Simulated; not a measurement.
# NbP: magnetic order and moments

The task, for NbP: find which magnetic order is lowest.

Program: an electronic-structure code. Level of theory: DFT PBE, scalar-relativistic, plane waves, PAW. These are calculated values, not measurements.

2 further runs of the same task are left out: 2 set aside as unsound or not needed.

## (1) The structure to begin with

The structure is cubic, space group F-43m (No. 216). Conventional cell: a = 5.585 Å, b = 5.585 Å, c = 5.585 Å, α = 90.00°, β = 90.00°, γ = 90.00°. Around Nb (site symmetry -43m) lie 4 P at 2.42 Å. P (site symmetry -43m) has 4 Nb at 2.42 Å as nearest neighbours.

As a file:

```cif
data_structure
_symmetry_space_group_name_H-M 'F-43m'
_symmetry_Int_Tables_number 216
_cell_length_a 5.5850
_cell_length_b 5.5850
_cell_length_c 5.5850
_cell_angle_alpha 90.000
_cell_angle_beta 90.000
_cell_angle_gamma 90.000
_cell_volume 174.21
loop_
_atom_site_label
_atom_site_type_symbol
_atom_site_symmetry_multiplicity
_atom_site_Wyckoff_symbol
_atom_site_fract_x
_atom_site_fract_y
_atom_site_fract_z
_atom_site_occupancy
Nb1 Nb 4 a 0.00000 0.00000 0.00000 1
P1 P 4 d 0.25000 0.25000 0.75000 1
```

It is the result of an earlier relaxation at this level (volume 21.78 Å³/atom; gap on the mesh: none (metal)).

The structure is invented: a known structure type filled with these elements, not a reported compound.

## (2) Start: large parallel starting moments

input.yaml reads:

```yaml
crystal:
  lattice:
    - [0.0, 2.7925009449, 2.7925009449]
    - [2.7925009449, 0.0, 2.7925009449]
    - [2.7925009449, 2.7925009449, 0.0]
  atoms:
    - { symbol: Nb, position: [0.0, 0.0, 0.0], spin: 2.5 }
    - { symbol: P, position: [0.25, 0.25, 0.25] }
basis:
  ecutwfc: 420
kpoints:
  mp_grid: { grid: [14, 14, 14] }
hamiltonian:
  xc: pbe
scf:
  occupations: { method: gaussian, width: 0.1 }
  lower_state_search: "off"
output:
  forces: true
  stress: true
  eigenvalues: true
  populations: true
magnetization:
  spin_polarized: true
```

Command:

```console
$ dft run input.yaml --threads 1 --pin off --max-ram 2560MiB --backend cpu --events-out ev --progress --plain --runs-dir out
```

Output:

```text
Warning: RAYON_NUM_THREADS=1 ignored (pool sized by the plan → 1); use --threads N
Engine: dft, x86_64-unknown-linux-gnu
Pseudopotentials: kind: paw
Pseudopotential: Nb, paw, valence charge 13, recommended cutoff 420 eV (normal), Nb.paw
Pseudopotential: P, paw, valence charge 5, recommended cutoff 420 eV (normal), P.paw
Functional definition: PBE
  parameter kappa = 0.804
  parameter beta = 0.06672455060314922
  exchange = pbe_x(kappa = kappa, mu = beta*pi^2/3)
  correlation = pbe_c(beta = beta)
Crystal: 2 atoms, lattice volume = 43.552 Å³
Basis set: ecut = 420 eV, 869 PW (Γ), exchange–correlation on 54×54×54 points (8 copies of the dense FFT grid, shifted against one another)
Bands: 15, of which v1, the nominal top of the filled ones, is band 9 counted from 1 (8 counted from 0)
Symmetry: 24 space group operations
Space group: F-43m (ITA 216), of the structure as read, at distance tolerance 3.5e-5 Å
Magnetic group: BNS 216.74 (UNI 1576), of the structure as read, at distance tolerance 3.5e-5 Å
k-points: 104 of 2744 (time reversal used)
Non-local potential: Nb, projectors of the file, l = 0: 3, l = 1: 2, l = 2: 2, l = 3: 1
Non-local potential: P, projectors of the file, l = 0: 2, l = 1: 2, l = 2: 2
PAW form: soft (Blöchl's): semilocal exchange-correlation on the pseudo side does not see the compensation charge
PAW one-centre angular grid: Nb, 590 points (default); XC on 64 Gauss nodes
PAW one-centre angular grid: P, 110 points (default); XC on 64 Gauss nodes
Initial density: superposition of atomic densities (chi_scale 0.1, normalization cell)
Starting moments: Σ|m| = 2.5 μB on 1 of 2 sites
Initial wavefunctions: pseudopotential atomic-orbital guess
Functional: x = pbe(κ = 0.804, μ = 0.2195149727645171), c = pbe(β = 0.06672455060314922)
SCF iter   1: F=—  HF=-5308.935885 eV  |F-HF|=—  |Δ(HF+E_count)|=         —  Δρ=9.09e-2 (↑9.09e-2 ↓4.93e-2)  dr2=5.04e0  dr2_m=1.48e0  M=0.915 μB ∫|m|=0.980 μB  β_m=0.30  ethr=3.10e-3  ⟨swp⟩=5.5  Hψ=18241  notcnv=0
preconditioner: auto → Kerker (q_TF=auto, 2.355 Å⁻¹)  [metal: Δε(μ)=0.019 eV  Ē_g=8.974 eV  σ=0.100 eV  W_gap=0.11  n_scr=14 (ndim 8)  ℏωp=17.8 eV  f_vac=0.000  D(μ)=1.92/eV (n_scr^D=14)]
spin=Collinear: Kerker preconditioning applied to the charge; magnetization (m = ρ↑ − ρ↓) channel mixes plain (no charge-response kernel on spin).
SCF iter   2: F=—  HF=-5308.276616 eV  |F-HF|=—  |Δ(HF+E_count)|=   6.59e-1  Δρ=6.00e-2 (↑6.00e-2 ↓3.73e-2)  dr2=1.88e0  dr2_m=7.34e-1  M=0.878 μB ∫|m|=0.953 μB  β_m=0.30  ethr=3.10e-3  ⟨swp⟩=3.4  Hψ=7124  notcnv=0  defer=251
SCF iter   3: F=—  HF=-5307.943944 eV  |F-HF|=—  |Δ(HF+E_count)|=   3.33e-1  Δρ=3.31e-2 (↑2.45e-2 ↓3.31e-2)  dr2=7.86e-2  dr2_m=3.12e-1  M=0.924 μB ∫|m|=1.014 μB  β_m=0.30  ethr=3.10e-3  ⟨swp⟩=3.5  Hψ=6546  notcnv=0  defer=251
SCF iter   4: F=—  HF=-5308.009591 eV  |F-HF|=—  |Δ(HF+E_count)|=   6.56e-2  Δρ=2.45e-2 (↑2.45e-2 ↓2.13e-2)  dr2=5.38e-2  dr2_m=2.02e-1  M=0.807 μB ∫|m|=0.888 μB  β_m=0.30  ethr=4.37e-4  ⟨swp⟩=3.1  Hψ=7280  notcnv=0  defer=256
SCF iter   5: F=—  HF=-5308.038073 eV  |F-HF|=—  |Δ(HF+E_count)|=   2.85e-2  Δρ=1.69e-2 (↑1.68e-2 ↓1.69e-2)  dr2=1.05e-3  dr2_m=1.13e-1  M=0.750 μB ∫|m|=0.828 μB  β_m=0.30  ethr=2.99e-4  ⟨swp⟩=2.0  Hψ=4413  notcnv=0  defer=256
SCF iter   6: F=—  HF=-5308.061650 eV  |F-HF|=—  |Δ(HF+E_count)|=   2.36e-2  Δρ=1.40e-2 (↑1.40e-2 ↓1.28e-2)  dr2=1.31e-3  dr2_m=7.13e-2  M=0.681 μB ∫|m|=0.754 μB  β_m=0.30  ethr=5.84e-6  ⟨swp⟩=2.8  Hψ=4997  notcnv=0  defer=256
SCF iter   7: F=—  HF=-5308.076802 eV  |F-HF|=—  |Δ(HF+E_count)|=   1.52e-2  Δρ=1.06e-2 (↑1.06e-2 ↓1.06e-2)  dr2=4.52e-5  dr2_m=4.49e-2  M=0.624 μB ∫|m|=0.692 μB  β_m=0.30  ethr=5.84e-6  ⟨swp⟩=2.0  Hψ=4462  notcnv=0  defer=256
SCF iter   8: F=—  HF=-5308.087363 eV  |F-HF|=—  |Δ(HF+E_count)|=   1.06e-2  Δρ=8.88e-3 (↑8.88e-3 ↓8.46e-3)  dr2=2.14e-4  dr2_m=3.00e-2  M=0.568 μB ∫|m|=0.633 μB  β_m=0.30  ethr=2.51e-7  ⟨swp⟩=2.7  Hψ=5187  notcnv=0  defer=256
Mixer restart at iter 8: flushing history
spin-set hold released at iteration 8 (site moments contracting): the magnetisation degrees of freedom join the quasi-Newton model from the next iteration; the mixer history was flushed
SCF iter   9: F=—  HF=-5308.095084 eV  |F-HF|=—  |Δ(HF+E_count)|=   7.72e-3  Δρ=7.40e-3 (↑7.40e-3 ↓7.02e-3)  dr2=1.80e-4  dr2_m=2.07e-2  M=0.518 μB ∫|m|=0.578 μB  β_m=0.47  ethr=2.51e-7  ⟨swp⟩=2.6  Hψ=5420  notcnv=0  defer=256
SCF iter  10: F=—  HF=-5308.116466 eV  |F-HF|=—  |Δ(HF+E_count)|=   2.14e-2  Δρ=3.32e-3 (↑3.32e-3 ↓3.18e-3)  dr2=8.49e-5  dr2_m=4.20e-3  M=0.311 μB ∫|m|=0.354 μB  β_m=0.82  ethr=2.51e-7  ⟨swp⟩=3.9  Hψ=6988  notcnv=0  defer=256
SCF iter  11: F=—  HF=-5308.128202 eV  |F-HF|=—  |Δ(HF+E_count)|=   1.17e-2  Δρ=4.18e-4 (↑4.18e-4 ↓3.96e-4)  dr2=3.31e-5  dr2_m=5.68e-5  M=0.054 μB ∫|m|=0.062 μB  β_m=0.91  ethr=2.51e-7  ⟨swp⟩=3.9  Hψ=8373  notcnv=0  defer=239
SCF iter  12: F=—  HF=-5308.128466 eV  |F-HF|=—  |Δ(HF+E_count)|=   2.64e-4  Δρ=1.81e-4 (↑1.79e-4 ↓1.81e-4)  dr2=4.01e-6  dr2_m=1.21e-5  M=0.026 μB ∫|m|=0.029 μB  β_m=0.96  ethr=1.84e-7  ⟨swp⟩=2.3  Hψ=6127  notcnv=0  defer=233
SCF iter  13: F=—  HF=-5308.128522 eV  |F-HF|=—  |Δ(HF+E_count)|=   5.60e-5  Δρ=5.50e-5 (↑2.30e-5 ↓5.50e-5)  dr2=1.42e-6  dr2_m=5.29e-7  M=0.005 μB ∫|m|=0.005 μB  β_m=0.98  ethr=2.23e-8  ⟨swp⟩=3.3  Hψ=5893  notcnv=0  defer=233
SCF iter  14: F=—  HF=-5308.128523 eV  |F-HF|=—  |Δ(HF+E_count)|=   1.56e-6  Δρ=1.45e-5 (↑8.98e-6 ↓1.45e-5)  dr2=1.79e-7  dr2_m=3.72e-8  M=0.001 μB ∫|m|=0.001 μB  β_m=0.99  ethr=7.89e-9  ⟨swp⟩=2.5  Hψ=5123  notcnv=0  defer=233
iter 15 did not close the SCF: its close was put off for a magnetic moment that had not settled (scf_convergence_deferred on its scf_iter line)
SCF iter  15: F=-5308.128523 eV  HF=-5308.128523 eV  |F-HF|=1.15e-8  |Δ(HF+E_count)|=   2.77e-8  Δρ=5.81e-6 (↑5.81e-6 ↓5.59e-6)  dr2=8.55e-9  dr2_m=1.09e-8  M=-0.001 μB ∫|m|=0.001 μB  β_m=0.99  ethr=5.56e-10  ⟨swp⟩=11.8  Hψ=16802  notcnv=0
iter 16 did not close the SCF: its close was put off for a magnetic moment that had not settled (scf_convergence_deferred on its scf_iter line)
SCF iter  16: F=-5308.128524 eV  HF=-5308.128524 eV  |F-HF|=4.86e-10  |Δ(HF+E_count)|=   4.19e-8  Δρ=1.33e-6 (↑1.11e-6 ↓1.33e-6)  dr2=1.53e-9  dr2_m=3.46e-10  M=-0.000 μB ∫|m|=0.000 μB  β_m=1.00  ethr=4.75e-11  ⟨swp⟩=2.3  Hψ=9817  notcnv=0
iter 17 did not close the SCF: its close was put off for a magnetic moment that had not settled (scf_convergence_deferred on its scf_iter line)
SCF iter  17: F=-5308.128524 eV  HF=-5308.128524 eV  |F-HF|=1.46e-11  |Δ(HF+E_count)|=   1.46e-9  Δρ=4.25e-7 (↑2.23e-7 ↓4.25e-7)  dr2=1.26e-10  dr2_m=2.84e-11  M=0.000 μB ∫|m|=0.000 μB  β_m=1.00  ethr=8.51e-12  ⟨swp⟩=1.4  Hψ=9009  notcnv=0
SCF iter  18: F=-5308.128524 eV  HF=-5308.128524 eV  |F-HF|=1.82e-12  |Δ(HF+E_count)|=  1.07e-10  Δρ=4.81e-8 (↑4.81e-8 ↓4.15e-8)  dr2=4.56e-12  dr2_m=1.82e-13  M=0.000 μB ∫|m|=0.000 μB  ethr=1.00e-12  ⟨swp⟩=1.0  Hψ=8643  notcnv=0
WARN: the starting moments were not kept: the SCF closed with an absolute magnetisation of 2.9e-6 μB, where they sum to 2.5 μB in size (1 site). That is at most 0.1 of that sum. Measured as dr2_m measures the in/out step, that magnetisation stands 1.7e-12 eV from none, at or under the dr2_threshold of 1.0e-7 eV: it is no larger than a step whose dr2_m would equal this threshold. The system may hold no moment; this SCF shows only that its start led to no more than that. To try another start: raise the starting moments (crystal.atoms[].spin, magnetization.per_species, magnetization.initial_magnetization, or on a non-collinear deck that types none of these the spinor_matrix: blocks that start its atoms; where the total moment is fixed, keep their sum and leave initial_magnetization as it is; typed ones take the place of any that the run laid by itself, positive ones on a crystal's lanthanoids without a Hubbard term where scf.initial_density.shell_occupations: [] is typed) or, if the notice of its spin-set hold's release reads "site moments contracting" or "site moments show no strong build", lengthen the hold (scf.mixing.spin_hold: { on: { confirm: 4 } }). Each may lead to a state that holds a moment. A second SCF, from the converged charge density, with the starting moments and any scf.initial_density.shell_occupations laid on it anew, would have followed, and was not run: the deck does not ask for one (magnetization.retry_lost_moments is false, the default). To let it run, set magnetization.retry_lost_moments: true and run the deck again, where that key's refused combinations let it; where memory then withholds it, that run's warning says so.
SCF 1 converged in 18 iterations: F = -5308.128524 eV  dr2 = 4.56e-12
SCF converged after 18 iterations
Magnetization: 0.0000 μB (9.0000 up, 9.0000 down)
Absolute magnetization: 0.0000 μB (∫|ρ↑−ρ↓|, with the PAW one-centre terms)
Spin contamination: 0.0000 ħ² per cell (⟨S²⟩ above its minimum at these occupations)
Per-site moments (μB) at R_I (Å): [(1.7423288269865331e-6, 0.9975804128298726), (-3.0386045339143677e-8, 0.9975804128298726)]
Free energy (F): -5308.128524 eV
Harris-Foulkes:  -5308.128524 eV  (|F-HF|=1.82e-12)
Internal energy: -5308.117072 eV  (E = F + TS)
E sigma→0 (E₀):  -5308.122798 eV
Entropy (-TS):   -0.011452 eV (-5.726 meV/atom)
Fermi energy:    10.169933 eV
--- Per-component energies (eV) ---
  E_band       = -159.008487
  E_kinetic    = 464.145643
  E_local      = -1143.453829  (includes V_loc(G=0)·N_el)
  E_nonlocal   = 154.788762
  E_hartree    = 376.557124
  E_xc         = -236.119025
  E_vxc        = -272.426098  (∫ρ·V_xc dr)
  E_paw        = -3643.002839  (= ΣΔE_a)
  E_vpaw       = -115.177251  (= ΣTr[D̂ρ^β])
  E_aug_tail   = 0.000009  (compensation charges beyond the density's cutoff)
  E_ewald      = -1281.032918
  E_smearing   = -0.011452  (= −TS)
  E_closure    = 0.000000  (closes the sum)
  Σ components = -5308.128524   (vs F -5308.128524, Δ=0.00e0)
--- Forces (eV/Å), atoms counted from 1 ---
  atom   1  Nb     0.00000000    -0.00000000    -0.00000000
  atom   2  P      0.00000000     0.00000000    -0.00000000
  max |Σ_I F_I| component: 6.11e-16 eV/Å
--- Stress (GPa, compression-positive) ---
       -0.022578      -0.000000      -0.000000
       -0.000000      -0.022578       0.000000
       -0.000000       0.000000      -0.022578
  P = ⅓ Tr σ = -0.0226 GPa (-0.226 kbar)
--- Band table (eV; the first three rows and the last of 208) ---
  k-point 0 ↑: bands = ["-45.1211", "-21.2029", "-21.2029", "-21.2029", "-1.2313", "6.4277", "6.4277", "6.4277", "10.1808", "10.1808", "13.0236", "15.8020", "15.8020", "15.8020", "18.5684"]
  k-point 1 ↑: bands = ["-45.1208", "-21.2077", "-21.2036", "-21.2036", "-1.1828", "6.3622", "6.4570", "6.4570", "10.1546", "10.1546", "13.1946", "15.5877", "15.8168", "15.8168", "18.2941"]
  k-point 2 ↑: bands = ["-45.1201", "-21.2209", "-21.2056", "-21.2056", "-1.0453", "6.2023", "6.5368", "6.5368", "10.1015", "10.1015", "13.5779", "15.0866", "15.7709", "15.7709", "17.6879"]
  k-point 103 ↓: bands = ["-45.1143", "-21.2800", "-21.2540", "-21.2374", "0.1559", "5.9604", "6.8624", "8.0016", "8.8577", "10.1297", "11.2673", "12.2098", "13.5598", "17.9788", "19.0571"]
--- Löwdin populations: 2 sites ---
  site symbol       q [e]    m [muB]
     0     Nb     12.7706     0.0000
     1      P      5.1125    -0.0000
  spilling = 0.006494 (of n_electrons = 18.000000)
```

Run time: 59 s. Hardware: 1 thread of AMD EPYC (Zen 3), shared host; peak memory 0.45 GiB.

Result: -2654.0614 eV/atom at zero smearing, pressure -0.02 GPa and no gap on the mesh. The moments have vanished. The log warns that the starting moments were lost.

[end of part 1 of 2]
